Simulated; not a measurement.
# Ti2Ge: which structure is lowest, part 2 of 3

Which of 2 starting structures gives the lowest energy for Ti2Ge? Each is relaxed alike.

DFT PBE, scalar-relativistic, plane waves, PAW.

### 6 A first look at the start (candidate B)

Contents of input.yaml:

```yaml
crystal:
  lattice:
    - [5.2186337612, 0.0, 0.0]
    - [0.0, 5.3775344687, 0.0]
    - [0.0, 0.0, 3.5125419547]
  atoms:
    - { symbol: Ti, position: [0.225, 0.825, 0.5] }
    - { symbol: Ti, position: [0.725, 0.675, 0.0] }
    - { symbol: Ti, position: [0.775, 0.175, 0.5] }
    - { symbol: Ti, position: [0.275, 0.325, 0.0] }
    - { symbol: Ge, position: [0.5, 0.5, 0.5] }
    - { symbol: Ge, position: [0.0, 0.0, 0.0] }
basis:
  ecutwfc: 420
kpoints:
  mp_grid: { grid: [4, 4, 6] }
hamiltonian:
  xc: pbe
scf:
  occupations: { method: gaussian, width: 0.1 }
  lower_state_search: "off"
output:
  forces: true
  stress: true
  eigenvalues: true
```

Started as:

```
dft run input.yaml --threads 1 --pin off --max-ram 2560MiB --backend cpu --events-out ev --progress --plain --runs-dir out
```

Log, shortened:

```text
Warning: RAYON_NUM_THREADS=1 ignored (pool sized by the plan → 1); use --threads N
[...]
Pseudopotentials: kind: paw
Pseudopotential: Ti, paw, valence charge 12, recommended cutoff 420 eV (normal), Ti.paw
Pseudopotential: Ge, paw, valence charge 14, recommended cutoff 420 eV (normal), Ge.paw
Functional definition: PBE
[...]
Crystal: 6 atoms, lattice volume = 98.574 Å³
[...]
  atom   3  Ti    -0.51022866    -0.34008243     0.00000000
  atom   4  Ti    -0.51022866     0.34008243     0.00000000
  atom   5  Ge     0.00000000     0.00000000     0.00000000
  atom   6  Ge    -0.00000000     0.00000000     0.00000000
[...]
--- Stress (GPa, compression-positive) ---
       34.940354       0.000000       0.000000
        0.000000      32.080374       0.000000
        0.000000       0.000000      31.600634
  P = ⅓ Tr σ = 32.8738 GPa (328.738 kbar)
--- Band table (eV; the first three rows and the last of 36) ---
[...]
```

Wall time 8.5 s (1 thread of Intel Xeon Platinum 8375C at 2.90GHz (Ice Lake), shared host); peak memory 0.49 GiB.

Read-out: pressure 32.9 GPa, largest force 0.61 eV/Å, gap on this mesh none (metal). With stress or forces this large, a rough relaxation on a coarse mesh goes ahead of the careful one.

### 7 Coarse relaxation (candidate B)

Changes to input.yaml since step 6:

```diff
@@ -25 +25,6 @@
   eigenvalues: true
+relax:
+  adjacent_minimum: "off"
+  f_tol: 0.04
+  max_steps: 70
+  cell: { stress_tol: 0.4 }
```

Started as:

```
dft run input.yaml --threads 1 --pin off --max-ram 2560MiB --backend cpu --events-out ev --progress --plain --runs-dir out
```

Log:

```text
Warning: RAYON_NUM_THREADS=1 ignored (pool sized by the plan → 1); use --threads N
[... 9 set-up lines as earlier in the session ...]
Crystal: 6 atoms, lattice volume = 98.574 Å³
Basis set: ecut = 420 eV, 1931 PW (Γ), exchange–correlation on 72×72×48 points (8 copies of the dense FFT grid, shifted against one another)
Bands: 46, of which v1, the nominal top of the filled ones, is band 38 counted from 1 (37 counted from 0)
Symmetry: 8 space group operations
Space group: Pnnm (ITA 58), of the structure as read, at distance tolerance 4.6e-5 Å
k-points: 36 of 96
[... 8 set-up lines as earlier in the session ...]
SCF iter   1: F=—  HF=-18585.940347 eV  |F-HF|=—  |Δ(HF+E_count)|=         —  Δρ=4.70e-3  dr2=1.43e-2  ethr=1.77e-3  ⟨swp⟩=4.7  Hψ=6250  notcnv=0
preconditioner: auto → Kerker (q_TF=auto, 2.613 Å⁻¹)  [metal: Δε(μ)=0.044 eV  Ē_g=13.714 eV  σ=0.100 eV  W_gap=0.24  n_scr=30 (ndim 8)  ℏωp=24.8 eV  f_vac=0.000  D(μ)=4.55/eV (n_scr^D=38)]
SCF iter   2: F=—  HF=-18585.938853 eV  |F-HF|=—  |Δ(HF+E_count)|=   1.49e-3  Δρ=2.77e-3  dr2=5.70e-3  ethr=1.88e-5  ⟨swp⟩=1.3  Hψ=1961  notcnv=0
SCF iter   3: F=—  HF=-18585.938486 eV  |F-HF|=—  |Δ(HF+E_count)|=   3.67e-4  Δρ=5.14e-4  dr2=3.26e-4  ethr=7.49e-6  ⟨swp⟩=2.0  Hψ=1993  notcnv=0
SCF iter   4: F=—  HF=-18585.938447 eV  |F-HF|=—  |Δ(HF+E_count)|=   3.93e-5  Δρ=1.79e-4  dr2=4.03e-5  ethr=4.29e-7  ⟨swp⟩=2.0  Hψ=2350  notcnv=0
SCF iter   5: F=—  HF=-18585.938530 eV  |F-HF|=—  |Δ(HF+E_count)|=   8.29e-5  Δρ=6.71e-5  dr2=4.92e-6  ethr=5.30e-8  ⟨swp⟩=2.0  Hψ=2368  notcnv=0
SCF iter   6: F=—  HF=-18585.938529 eV  |F-HF|=—  |Δ(HF+E_count)|=   1.11e-6  Δρ=3.18e-5  dr2=1.00e-6  ethr=6.48e-9  ⟨swp⟩=2.0  Hψ=2367  notcnv=0
SCF iter   7: F=—  HF=-18585.938528 eV  |F-HF|=—  |Δ(HF+E_count)|=   5.73e-7  Δρ=1.12e-5  dr2=1.26e-7  ethr=1.32e-9  ⟨swp⟩=2.0  Hψ=2365  notcnv=0
SCF iter   8: F=-18585.938528 eV  HF=-18585.938528 eV  |F-HF|=9.82e-10  |Δ(HF+E_count)|=   6.76e-9  Δρ=2.81e-6  dr2=7.06e-9  ethr=1.32e-10  ⟨swp⟩=7.6  Hψ=5652  notcnv=0
SCF 1 converged in 8 iterations: F = -18585.938528 eV  dr2 = 7.06e-9
relax step   1: F+E_penalty+E_count = -18585.93852813 eV  Δ(F+E_penalty+E_count) = +0.000e0 eV  max|allowed force component| = 5.102e-1 eV/Å  Δτ_max = 0.0000 Å  P = +32.874 GPa  Ω = 98.574 Å³  (8 SCF iters, dr2 threshold 1.00e-7 eV, accepted)
Crystal: 6 atoms, lattice volume = 111.083 Å³
Basis set: ecut = 420 eV, 2157 PW (Γ), exchange–correlation on 72×72×48 points (8 copies of the dense FFT grid, shifted against one another)
[... 2 set-up lines as earlier in the session ...]
iter 1 solved again at ethr=9.01e-5 eV; its pass at ethr=3.10e-3 eV (dr2=6.85e-2 eV) is discarded
SCF iter   1: F=—  HF=-18587.678358 eV  |F-HF|=—  |Δ(HF+E_count)|=         —  Δρ=6.62e-3  dr2=7.00e-2  ethr=9.01e-5  ⟨swp⟩=1.0  Hψ=7878  notcnv=0
preconditioner: auto → Kerker (q_TF=auto, 2.561 Å⁻¹)  [metal: Δε(μ)=0.012 eV  Ē_g=4.045 eV  σ=0.100 eV  W_gap=0.06  n_scr=38 (ndim 8)  ℏωp=17.3 eV  f_vac=0.000  D(μ)=4.68/eV (n_scr^D=38)]
SCF iter   2: F=—  HF=-18587.665552 eV  |F-HF|=—  |Δ(HF+E_count)|=   1.28e-2  Δρ=3.89e-3  dr2=2.84e-2  ethr=9.01e-5  ⟨swp⟩=1.1  Hψ=1662  notcnv=0
SCF iter   3: F=—  HF=-18587.657653 eV  |F-HF|=—  |Δ(HF+E_count)|=   7.90e-3  Δρ=9.37e-4  dr2=1.93e-3  ethr=3.73e-5  ⟨swp⟩=2.0  Hψ=2088  notcnv=0
SCF iter   4: F=—  HF=-18587.657202 eV  |F-HF|=—  |Δ(HF+E_count)|=   4.51e-4  Δρ=3.67e-4  dr2=2.61e-4  ethr=2.54e-6  ⟨swp⟩=2.0  Hψ=2093  notcnv=0
SCF iter   5: F=—  HF=-18587.657545 eV  |F-HF|=—  |Δ(HF+E_count)|=   3.43e-4  Δρ=1.38e-4  dr2=2.32e-5  ethr=3.43e-7  ⟨swp⟩=2.0  Hψ=2015  notcnv=0
SCF iter   6: F=—  HF=-18587.657544 eV  |F-HF|=—  |Δ(HF+E_count)|=   1.03e-6  Δρ=6.18e-5  dr2=3.50e-6  ethr=3.06e-8  ⟨swp⟩=2.0  Hψ=2451  notcnv=0
SCF iter   7: F=—  HF=-18587.657543 eV  |F-HF|=—  |Δ(HF+E_count)|=   1.91e-6  Δρ=2.04e-5  dr2=6.12e-7  ethr=7.89e-10  ⟨swp⟩=7.2  Hψ=6670  notcnv=0
SCF iter   8: F=-18587.657542 eV  HF=-18587.657542 eV  |F-HF|=1.47e-8  |Δ(HF+E_count)|=   1.87e-7  Δρ=6.46e-6  dr2=6.70e-8  ethr=7.89e-10  ⟨swp⟩=4.0  Hψ=5370  notcnv=0
SCF 2 converged in 8 iterations: F = -18587.657542 eV  dr2 = 6.70e-8
relax step   2: F+E_penalty+E_count = -18587.65754232 eV  Δ(F+E_penalty+E_count) = -1.719e0 eV  max|allowed force component| = 3.073e-1 eV/Å  Δτ_max = 0.0224 Å  P = +11.533 GPa  Ω = 111.083 Å³  energy of the carried Pulay correction = -2.215e-3 eV  (8 SCF iters, dr2 threshold 6.00e-7 eV, accepted)
Crystal: 6 atoms, lattice volume = 118.670 Å³
Basis set: ecut = 420 eV, 2337 PW (Γ), exchange–correlation on 72×72×48 points (8 copies of the dense FFT grid, shifted against one another)
iter 1 solved again at ethr=2.06e-4 eV; its pass at ethr=3.10e-3 eV (dr2=1.57e-1 eV) is discarded
SCF iter   1: F=—  HF=-18588.292502 eV  |F-HF|=—  |Δ(HF+E_count)|=         —  Δρ=1.09e-2  dr2=1.56e-1  ethr=2.06e-4  ⟨swp⟩=1.0  Hψ=8868  notcnv=0
preconditioner: auto → Kerker (q_TF=auto, 2.533 Å⁻¹)  [metal: Δε(μ)=0.010 eV  Ē_g=3.826 eV  σ=0.100 eV  W_gap=0.06  n_scr=38 (ndim 8)  ℏωp=16.7 eV  f_vac=0.000  D(μ)=5.67/eV (n_scr^D=46)]
SCF iter   2: F=—  HF=-18588.267428 eV  |F-HF|=—  |Δ(HF+E_count)|=   2.51e-2  Δρ=5.70e-3  dr2=4.96e-2  ethr=2.05e-4  ⟨swp⟩=2.0  Hψ=1972  notcnv=0
SCF iter   3: F=—  HF=-18588.259329 eV  |F-HF|=—  |Δ(HF+E_count)|=   8.10e-3  Δρ=1.50e-3  dr2=5.17e-3  ethr=6.52e-5  ⟨swp⟩=2.2  Hψ=2245  notcnv=0
SCF iter   4: F=—  HF=-18588.258443 eV  |F-HF|=—  |Δ(HF+E_count)|=   8.86e-4  Δρ=5.38e-4  dr2=5.38e-4  ethr=6.81e-6  ⟨swp⟩=2.0  Hψ=2451  notcnv=0
SCF iter   5: F=—  HF=-18588.258595 eV  |F-HF|=—  |Δ(HF+E_count)|=   1.51e-4  Δρ=2.65e-4  dr2=9.31e-5  ethr=7.07e-7  ⟨swp⟩=2.0  Hψ=2454  notcnv=0
SCF iter   6: F=—  HF=-18588.258566 eV  |F-HF|=—  |Δ(HF+E_count)|=   2.82e-5  Δρ=9.67e-5  dr2=1.29e-5  ethr=1.23e-7  ⟨swp⟩=2.0  Hψ=2451  notcnv=0
SCF iter   7: F=—  HF=-18588.258565 eV  |F-HF|=—  |Δ(HF+E_count)|=   1.43e-6  Δρ=3.24e-5  dr2=1.63e-6  ethr=1.70e-8  ⟨swp⟩=2.0  Hψ=2446  notcnv=0
SCF iter   8: F=-18588.258565 eV  HF=-18588.258565 eV  |F-HF|=3.72e-8  |Δ(HF+E_count)|=   1.02e-8  Δρ=9.30e-6  dr2=1.22e-7  ethr=7.89e-10  ⟨swp⟩=6.2  Hψ=6320  notcnv=0
SCF 3 converged in 8 iterations: F = -18588.258565 eV  dr2 = 1.22e-7
relax step   3: F+E_penalty+E_count = -18588.25856488 eV  Δ(F+E_penalty+E_count) = -6.010e-1 eV  max|allowed force component| = 4.134e-1 eV/Å  Δτ_max = 0.1502 Å  P = +1.255 GPa  Ω = 118.670 Å³  energy of the carried Pulay correction = -3.435e-3 eV  (8 SCF iters, dr2 threshold 6.00e-7 eV, accepted)
[... from here on, the SCF cycles and remarks between the steps are left out ...]
relax step   4: F+E_penalty+E_count = -18588.57133686 eV  Δ(F+E_penalty+E_count) = -3.128e-1 eV  max|allowed force component| = 3.320e-1 eV/Å  Δτ_max = 0.1961 Å  P = -3.070 GPa  Ω = 120.162 Å³  energy of the carried Pulay correction = -3.665e-3 eV  (8 SCF iters, dr2 threshold 6.00e-7 eV, accepted)
relax step   5: F+E_penalty+E_count = -18588.56515777 eV  Δ(F+E_penalty+E_count) = +6.179e-3 eV  max|allowed force component| = 7.766e-1 eV/Å  Δτ_max = 0.1950 Å  P = -4.180 GPa  Ω = 118.038 Å³  energy of the carried Pulay correction = -3.337e-3 eV  (8 SCF iters, dr2 threshold 6.00e-7 eV, rejected (line search))
relax step   6: F+E_penalty+E_count = -18588.68251460 eV  Δ(F+E_penalty+E_count) = -1.112e-1 eV  max|allowed force component| = 1.944e-1 eV/Å  Δτ_max = 0.0525 Å  P = -1.919 GPa  Ω = 117.703 Å³  energy of the carried Pulay correction = -3.284e-3 eV  (10 SCF iters, accepted)
relax step   7: F+E_penalty+E_count = -18588.75985977 eV  Δ(F+E_penalty+E_count) = -7.735e-2 eV  max|allowed force component| = 1.185e-1 eV/Å  Δτ_max = 0.0534 Å  P = -0.445 GPa  Ω = 114.891 Å³  energy of the carried Pulay correction = -2.838e-3 eV  (6 SCF iters, dr2 threshold 6.00e-7 eV, accepted)
relax step   8: F+E_penalty+E_count = -18588.81957842 eV  Δ(F+E_penalty+E_count) = -5.972e-2 eV  max|allowed force component| = 1.144e-1 eV/Å  Δτ_max = 0.0737 Å  P = -0.049 GPa  Ω = 113.224 Å³  energy of the carried Pulay correction = -2.568e-3 eV  (7 SCF iters, dr2 threshold 6.00e-7 eV, accepted)
relax step   9: F+E_penalty+E_count = -18589.03646207 eV  Δ(F+E_penalty+E_count) = -2.169e-1 eV  max|allowed force component| = 5.627e-1 eV/Å  Δτ_max = 0.1168 Å  P = +0.179 GPa  Ω = 111.655 Å³  energy of the carried Pulay correction = -2.310e-3 eV  (7 SCF iters, dr2 threshold 6.00e-7 eV, accepted)
relax step  10: F+E_penalty+E_count = -18589.60439347 eV  Δ(F+E_penalty+E_count) = -5.679e-1 eV  max|allowed force component| = 7.382e-1 eV/Å  Δτ_max = 0.1414 Å  P = +0.270 GPa  Ω = 109.727 Å³  energy of the carried Pulay correction = -1.988e-3 eV  (7 SCF iters, dr2 threshold 6.00e-7 eV, accepted)
relax step  11: F+E_penalty+E_count = -18590.04758542 eV  Δ(F+E_penalty+E_count) = -4.432e-1 eV  max|allowed force component| = 3.559e-1 eV/Å  Δτ_max = 0.1593 Å  P = +1.396 GPa  Ω = 107.247 Å³  energy of the carried Pulay correction = -1.564e-3 eV  (8 SCF iters, dr2 threshold 6.00e-7 eV, accepted)
relax step  12: F+E_penalty+E_count = -18590.10807670 eV  Δ(F+E_penalty+E_count) = -6.049e-2 eV  max|allowed force component| = 4.227e-1 eV/Å  Δτ_max = 0.1319 Å  P = -1.527 GPa  Ω = 109.920 Å³  energy of the carried Pulay correction = -2.020e-3 eV  (7 SCF iters, dr2 threshold 6.00e-7 eV, accepted)
relax step  13: F+E_penalty+E_count = -18590.15591827 eV  Δ(F+E_penalty+E_count) = -4.784e-2 eV  max|allowed force component| = 3.559e-2 eV/Å  Δτ_max = 0.0553 Å  P = +0.256 GPa  Ω = 108.344 Å³  energy of the carried Pulay correction = -1.753e-3 eV  (6 SCF iters, dr2 threshold 6.00e-7 eV, accepted)
relax step  14: F+E_penalty+E_count = -18590.15687928 eV  Δ(F+E_penalty+E_count) = -9.610e-4 eV  max|allowed force component| = 9.492e-3 eV/Å  Δτ_max = 0.0062 Å  P = -0.080 GPa  Ω = 108.546 Å³  energy of the carried Pulay correction = -1.787e-3 eV  (6 SCF iters, dr2 threshold 4.85e-7 eV, accepted)
relax step  15: F+E_penalty+E_count = -18590.28159525 eV  Δ(F+E_penalty+E_count) = -1.247e-1 eV  max|allowed force component| = 8.392e-3 eV/Å  Δτ_max = 0.0000 Å  P = +1.926 GPa  Ω = 108.546 Å³  stress off target by 3.39e0 GPa  SCF on the basis re-selected at this cell (its energy is not comparable with the rows above)  (8 SCF iters)
relax step  16: F+E_penalty+E_count = -18590.30942647 eV  Δ(F+E_penalty+E_count) = -2.783e-2 eV  max|allowed force component| = 7.609e-4 eV/Å  Δτ_max = 0.0123 Å  P = +0.491 GPa  Ω = 109.944 Å³  energy of the carried Pulay correction = -2.131e-4 eV  (6 SCF iters, dr2 threshold 6.00e-7 eV, accepted)
relax step  17: F+E_penalty+E_count = -18590.31518999 eV  Δ(F+E_penalty+E_count) = -5.764e-3 eV  max|allowed force component| = 1.005e-2 eV/Å  Δτ_max = 0.0095 Å  P = +0.019 GPa  Ω = 110.438 Å³  energy of the carried Pulay correction = -3.001e-4 eV  (6 SCF iters, dr2 threshold 6.00e-7 eV, accepted)
iter 1 solved again at ethr=3.63e-8 eV; its pass at ethr=3.10e-3 eV (dr2=2.76e-5 eV) is discarded
SCF iter   1: F=—  HF=-18590.313892 eV  |F-HF|=—  |Δ(HF+E_count)|=         —  Δρ=5.63e-4  dr2=7.47e-6  ethr=3.63e-8  ⟨swp⟩=3.8  Hψ=10359  notcnv=0
preconditioner: auto → Kerker (q_TF=auto, 2.564 Å⁻¹)  [metal: Δε(μ)=0.025 eV  Ē_g=4.189 eV  σ=0.100 eV  W_gap=0.14  n_scr=36 (ndim 8)  ℏωp=17.3 eV  f_vac=0.000  D(μ)=8.44/eV (n_scr^D=98)]
SCF iter   2: F=—  HF=-18590.315045 eV  |F-HF|=—  |Δ(HF+E_count)|=   1.15e-3  Δρ=2.86e-4  dr2=1.92e-6  ethr=9.83e-9  ⟨swp⟩=2.0  Hψ=1889  notcnv=0
SCF iter   3: F=—  HF=-18590.315458 eV  |F-HF|=—  |Δ(HF+E_count)|=   4.13e-4  Δρ=6.51e-6  dr2=1.91e-8  ethr=2.53e-9  ⟨swp⟩=1.9  Hψ=1751  notcnv=0
iter 4 did not close the SCF: its close was put off for the readings that it lacked (scf_convergence_deferred on its scf_iter line)
SCF iter   4: F=-18590.315458 eV  HF=-18590.315458 eV  |F-HF|=2.55e-10  |Δ(HF+E_count)|=   1.12e-7  Δρ=1.42e-6  dr2=2.85e-9  ethr=2.52e-11  ⟨swp⟩=2.8  Hψ=3294  notcnv=0
iter 5 did not close the SCF: its close was put off for the readings that it lacked (scf_convergence_deferred on its scf_iter line)
SCF iter   5: F=-18590.315458 eV  HF=-18590.315458 eV  |F-HF|=4.51e-10  |Δ(HF+E_count)|=  6.77e-10  Δρ=7.63e-7  dr2=1.26e-9  ethr=3.75e-12  ⟨swp⟩=2.0  Hψ=2070  notcnv=0
SCF iter   6: F=-18590.315458 eV  HF=-18590.315458 eV  |F-HF|=9.46e-11  |Δ(HF+E_count)|=  9.46e-11  Δρ=3.94e-7  dr2=3.83e-10  ethr=1.66e-12  ⟨swp⟩=1.9  Hψ=4495  notcnv=0
SCF 18 converged in 6 iterations: F = -18590.315458 eV  dr2 = 3.83e-10
relax step  18: F+E_penalty+E_count = -18590.31545791 eV  Δ(F+E_penalty+E_count) = -2.679e-4 eV  max|allowed force component| = 1.007e-2 eV/Å  Δτ_max = 0.0000 Å  P = +0.013 GPa  Ω = 110.438 Å³  stress off target by 1.78e-1 GPa  SCF on the basis re-selected at this cell (its energy is not comparable with the rows above)  (6 SCF iters)
basis re-selected at this cell: Δ(F+E_penalty+E_count) = -2.679e-4 eV, ΔP = -0.005 GPa vs the last step (what re-selecting the basis moved, of the pressure what is left beyond the Pulay correction that the steps carried, after the strain that the cell walked since its last selection, with what the two solves' SCF thresholds leave and, on support functions, any second-order correction that the steps lacked; it is no measure of the basis error at this ecutwfc). This SCF's stress stands 1.78e-1 GPa from its target on what of the cell is left free (relax.cell.stress_tol is 4.00e-1 GPa) and its largest allowed force component is 1.01e-2 eV/Å (relax.f_tol is 4.00e-2 eV/Å): within both
SCF converged after 6 iterations
Free energy (F): -18590.315458 eV
Harris-Foulkes:  -18590.315458 eV  (|F-HF|=9.46e-11)
Internal energy: -18590.273267 eV  (E = F + TS)
E sigma→0 (E₀):  -18590.294363 eV
Entropy (-TS):   -0.042191 eV (-7.032 meV/atom)
Fermi energy:    11.846307 eV
--- Per-component energies (eV) ---
  E_band       = -897.217805
  E_kinetic    = 1315.174938
  E_local      = -8219.668959  (includes V_loc(G=0)·N_el)
  E_nonlocal   = 873.854004
  E_hartree    = 3532.842756
  E_xc         = -542.614088
  E_vxc        = -619.257400  (∫ρ·V_xc dr)
  E_paw        = -8232.267015  (= ΣΔE_a)
  E_vpaw       = -1313.008023  (= ΣTr[D̂ρ^β])
  E_aug_tail   = 0.001099  (compensation charges beyond the density's cutoff)
  E_ewald      = -7317.596002
  E_smearing   = -0.042191  (= −TS)
  E_closure    = 0.000000  (closes the sum)
  Σ components = -18590.315458   (vs F -18590.315458, Δ=0.00e0)
--- Forces (eV/Å), atoms counted from 1 ---
  atom   1  Ti    -0.01006631     0.00009463     0.00000000
  atom   2  Ti    -0.01006631    -0.00009463     0.00000000
  atom   3  Ti     0.01006631    -0.00009463     0.00000000
  atom   4  Ti     0.01006631     0.00009463     0.00000000
  atom   5  Ge     0.00000000    -0.00000000     0.00000000
  atom   6  Ge    -0.00000000    -0.00000000     0.00000000
  max |Σ_I F_I| component: 1.73e-18 eV/Å
--- Stress (GPa, compression-positive) ---
        0.055602       0.000000       0.000000
        0.000000      -0.178257       0.000000
        0.000000       0.000000       0.162898
  P = ⅓ Tr σ = 0.0134 GPa (0.134 kbar)
--- Band table (eV; the first three rows and the last of 36) ---
  k-point 0: bands = ["-45.0411", "-45.0142", "-44.9876", "-44.9624", "-21.4596", "-21.4094", "-21.4074", "-21.3895", "-21.3805", "-21.3779", "-21.1928", "-21.1828", "-21.1744", "-21.1616", "-21.1530", "-21.1460", "-11.8858", "-11.8787", "-11.8771", "-11.8743", "-11.8734", "-11.8727", "-11.8476", "-11.8474", "-11.8467", "-11.8442", "1.9061", "3.4861", "7.4426", "9.0321", "9.0586", "9.0879", "10.3024", "10.3402", "10.3749", "10.7882", "10.7976", "11.1690", "11.3646", "13.1656", "13.1688", "13.3969", "13.4350", "14.1305", "14.1639", "14.1699"]
  k-point 1: bands = ["-45.0374", "-45.0107", "-44.9911", "-44.9659", "-21.4543", "-21.3969", "-21.3935", "-21.3920", "-21.3669", "-21.3630", "-21.2009", "-21.1903", "-21.1899", "-21.1774", "-21.1682", "-21.1493", "-11.8848", "-11.8798", "-11.8769", "-11.8760", "-11.8740", "-11.8731", "-11.8472", "-11.8472", "-11.8464", "-11.8445", "2.0803", "3.4845", "7.6973", "8.7995", "9.1217", "9.1870", "9.5947", "10.2163", "10.5093", "10.8726", "10.9098", "11.4932", "11.6144", "13.1358", "13.1478", "13.2302", "13.4055", "13.8657", "13.9153", "14.0745"]
  k-point 2: bands = ["-45.0275", "-45.0012", "-45.0008", "-44.9753", "-21.4401", "-21.4049", "-21.3612", "-21.3498", "-21.3289", "-21.3221", "-21.2482", "-21.2333", "-21.2196", "-21.2097", "-21.1818", "-21.1583", "-11.8821", "-11.8819", "-11.8796", "-11.8764", "-11.8759", "-11.8741", "-11.8466", "-11.8464", "-11.8460", "-11.8451", "2.5359", "3.3962", "8.3131", "8.3772", "8.6294", "9.3604", "9.3914", "9.9857", "10.8480", "11.0637", "11.2540", "11.8789", "12.0086", "12.5178", "13.1018", "13.1369", "13.3781", "13.4099", "13.4716", "13.6391"]
  k-point 35: bands = ["-45.0017", "-45.0017", "-45.0001", "-45.0001", "-21.4332", "-21.4332", "-21.4248", "-21.4248", "-21.3019", "-21.3019", "-21.2903", "-21.2903", "-21.1470", "-21.1470", "-21.1421", "-21.1421", "-11.8827", "-11.8827", "-11.8812", "-11.8812", "-11.8777", "-11.8777", "-11.8459", "-11.8459", "-11.8449", "-11.8449", "3.4947", "3.4947", "8.5094", "8.5094", "8.5165", "8.5165", "10.0093", "10.0093", "10.7062", "10.7062", "11.7266", "11.7266", "11.7496", "11.7496", "12.9853", "12.9853", "12.9932", "12.9932", "13.2319", "13.2319"]
--- Relaxed structure (16 steps of the walk, 15 accepted, 2 SCFs on fresh bases) ---
  F+E_penalty+E_count = -18590.31545791 eV   max|allowed force component| = 1.007e-2 eV/Å   (the final SCF, on the basis selected at the relaxed cell)
  cell:  # Å, volume = 110.4378 Å³
    - [6.051580439137381, 0.0, 0.0]
    - [0.0, 4.29586787343763, 0.0]
    - [0.0, 0.0, 4.248130845591656]
  atoms:
    - { symbol: Ti, position: [0.2512666807922115, 0.9999960441093445, 0.5] }
    - { symbol: Ti, position: [0.7512666807922115, 0.5000039558906553, 0.0] }
    - { symbol: Ti, position: [0.7487333192077885, 3.955890655198376e-6, 0.5] }
    - { symbol: Ti, position: [0.24873331920778857, 0.49999604410934484, 0.0] }
    - { symbol: Ge, position: [0.5, 0.5, 0.5] }
    - { symbol: Ge, position: [4.986142605582795e-19, 1.720464758039863e-18, 0.0] }
```

It took 2.7 min on 1 thread of Intel Xeon Platinum 8375C at 2.90GHz (Ice Lake), shared host; peak memory 0.54 GiB.

Step by step:

| step | E - E(step 1) (eV/cell) | largest force component (eV/Å) | pressure (GPa) | volume (Å³) |
| --- | --- | --- | --- | --- |
| 1 | 0.0000 | 0.5102 | 32.87 | 98.57 |
| 2 | -1.7190 | 0.3073 | 11.53 | 111.08 |
| 3 | -2.3200 | 0.4134 | 1.26 | 118.67 |
| 4 | -2.6328 | 0.3320 | -3.07 | 120.16 |
| 5 | -2.6266 | 0.7766 | -4.18 | 118.04 |
| 6 | -2.7440 | 0.1943 | -1.92 | 117.70 |
| 7 | -2.8213 | 0.1185 | -0.44 | 114.89 |
| 8 | -2.8810 | 0.1144 | -0.05 | 113.22 |
| 9 | -3.0979 | 0.5627 | 0.18 | 111.66 |
| 10 | -3.6659 | 0.7382 | 0.27 | 109.73 |
| 11 | -4.1091 | 0.3559 | 1.40 | 107.25 |
| 12 | -4.1695 | 0.4227 | -1.53 | 109.92 |
| 13 | -4.2174 | 0.0356 | 0.26 | 108.34 |
| 14 | -4.2184 | 0.0095 | -0.08 | 108.55 |
| 15 | -4.3431 | 0.0084 | 1.93 | 108.55 |
| 16 | -4.3709 | 0.0008 | 0.49 | 109.94 |
| 17 | -4.3767 | 0.0100 | 0.02 | 110.44 |
| 18 | -4.3769 | 0.0101 | 0.01 | 110.44 |

Step 1 is the start. Steps 15, 18 each repeat the geometry before them on a plane-wave basis chosen anew, so the energy can jump there without any move. Step 5 was tried and not accepted.

|  | before | after | change |
| --- | --- | --- | --- |
| a (Å) | 5.219 | 6.052 | +16.0 % |
| b (Å) | 5.378 | 4.296 | -20.1 % |
| c (Å) | 3.513 | 4.248 | +20.9 % |
| volume (Å³/atom) | 16.43 | 18.41 | +12.0 % |
| shortest distance (Å) | 2.261 | 2.612 | +15.5 % |
| space group (0.01 Å) | Pnnm | Immm | changed |

(Continued in part 3 of 3.)
